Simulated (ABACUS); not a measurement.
Crystal: MoSe.

```xyz
2
Lattice="3.4707 0.0000 0.0000 -1.7353 3.0057 0.0000 0.0000 0.0000 4.3728" Properties=species:S:1:pos:R:3 pbc="T T T"
Mo    1.7353    1.0019    0.1113
Se    0.0000    2.0038    0.5179
```

The cell was built by a generator and needn't be a form met in nature.

| Item | Value |
| --- | --- |
| Program | ABACUS 3.10.1 |
| Task | single point |
| Functional | PBE |
| Potentials or basis | PseudoDojo NC SR 0.4.1 PBE standard |
| Cutoff | 1184 eV |
| Density cutoff | 4735 eV |
| Basis | plane waves |
| k mesh | 9 × 9 × 6 |
| Occupations | fermi-dirac, width 0.05 eV |
| Spin | no spin polarisation |

On this cell: pressure 69.8 GPa; largest force 6.178 eV/Å; band gap on the k mesh none (metal or under the smearing width).

The same run follows on a disturbed copy (atoms moved at random, drawn with an rms of 0.05 Å):

```xyz
2
Lattice="3.4707 0.0000 0.0000 -1.7353 3.0057 0.0000 0.0000 0.0000 4.3728" Properties=species:S:1:pos:R:3 pbc="T T T"
Mo    1.7185    1.0144    0.0869
Se    0.0407    2.0633    0.5178
```

Task: What changes?

Result: The energy (extrapolated to zero smearing) moves by -25.1 meV/atom; pressure 68.9 GPa; largest force 7.560 eV/Å; band gap on the k mesh none (metal or under the smearing width).

Forces on the atoms (eV/Å):
```
Mo   2.280  2.169 -6.873
Se  -2.280 -2.169  6.873
```

Stress tensor (GPa, compression positive):
```
 89.52 -14.15  -3.43
-14.15 113.54  -3.25
 -3.43  -3.25   3.69
```

Caveats: the pressure on the cell as given is tens of GPa (some runs); this functional lacks dispersion, which binds the layers, so the pressure and a relaxed spacing across them are unreliable (some runs); forces of over 1 eV/Å show positions far from the minimum, so gaps and moduli don't describe the material at rest (some runs); the cell as given lies far from equilibrium (some runs).

Time and hardware: of two timed runs behind this (PBE single point; inputs of 2 atoms), the shorter took 20 s of wall time and the longer 70 s, on 4 MPI ranks of Intel Xeon Platinum 8488C (Sapphire Rapids). Launch command: `OMP_NUM_THREADS=1 mpirun -np 4 abacus > log`. The hosts were shared, so the times are rough.
